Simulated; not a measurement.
**KHf3: candidate structures**

Aim: relax 2 candidate structures of KHf3 by the same steps and rank them by energy.

Computed with an electronic-structure code (DFT PBE, scalar-relativistic, plane waves, PAW, unless a step's input says otherwise).

## 1. The structure to begin with

The structure is cubic, space group Fm-3m (No. 225). Conventional cell: a = 7.581 Å, b = 7.581 Å, c = 7.581 Å, α = 90.00°, β = 90.00°, γ = 90.00°. Around K (site symmetry m-3m) lie 8 Hf at 3.28 Å. Hf (site symmetry m-3m) has 8 Hf at 3.28 Å as nearest neighbours. Hf (site symmetry -43m) has 4 K at 3.28 Å and 4 Hf at 3.28 Å as nearest neighbours.

As a file:

```
CELL_PARAMETERS angstrom
0.00000 3.79042 3.79042
3.79042 0.00000 3.79042
3.79042 3.79042 0.00000
ATOMIC_POSITIONS crystal
K 0.00000 0.00000 0.00000
Hf 0.50000 0.50000 0.50000
Hf 0.25000 0.25000 0.25000
Hf 0.75000 0.75000 0.75000
```

This is candidate A: BiF3 (D0_3) type (Fm-3m, No. 225).

## 2. A first look at the start (candidate A)

The input, input.yaml:

```yaml
crystal:
  lattice:
    - [0.0, 3.790415461, 3.790415461]
    - [3.790415461, 0.0, 3.790415461]
    - [3.790415461, 3.790415461, 0.0]
  atoms:
    - { symbol: K, position: [0.0, 0.0, 0.0] }
    - { symbol: Hf, position: [0.5, 0.5, 0.5] }
    - { symbol: Hf, position: [0.25, 0.25, 0.25] }
    - { symbol: Hf, position: [0.75, 0.75, 0.75] }
basis:
  ecutwfc: 420
kpoints:
  mp_grid: { grid: [4, 4, 4] }
hamiltonian:
  xc: pbe
scf:
  occupations: { method: gaussian, width: 0.1 }
  lower_state_search: "off"
output:
  forces: true
  stress: true
  eigenvalues: true
```

Launch:

```sh
> dft run input.yaml --threads 1 --pin off --max-ram 2560MiB --backend cpu --events-out ev --progress --plain --runs-dir out
```

Output, shortened:

```text
[...]
SCF converged after 8 iterations
Free energy (F): -48697.253113 eV
[...]
E sigma→0 (E₀):  -48697.227132 eV
Entropy (-TS):   -0.051961 eV (-12.990 meV/atom)
Fermi energy:    13.661972 eV
[...]
--- Forces (eV/Å), atoms counted from 1 ---
  atom   1  K     -0.00000000    -0.00000000     0.00000000
  atom   2  Hf     0.00000000    -0.00000000     0.00000000
  atom   3  Hf    -0.00000000    -0.00000000    -0.00000000
  atom   4  Hf    -0.00000000    -0.00000000    -0.00000000
[...]
--- Stress (GPa, compression-positive) ---
       -3.930010      -0.000000      -0.000000
       -0.000000      -3.930010      -0.000000
        0.000000       0.000000      -3.930010
  P = ⅓ Tr σ = -3.9300 GPa (-39.300 kbar)
--- Band table (eV; the first three rows and the last of 8) ---
[...]
```

It took 3.1 s on 1 thread of Arm Neoverse V1, shared host; peak memory 0.36 GiB.

From the probe: pressure -3.9 GPa, largest force 0.00 eV/Å, gap on this mesh none (metal). The gap decides the next run's mesh: 10×10×10 points.

(Continued in part 2 of 4.)
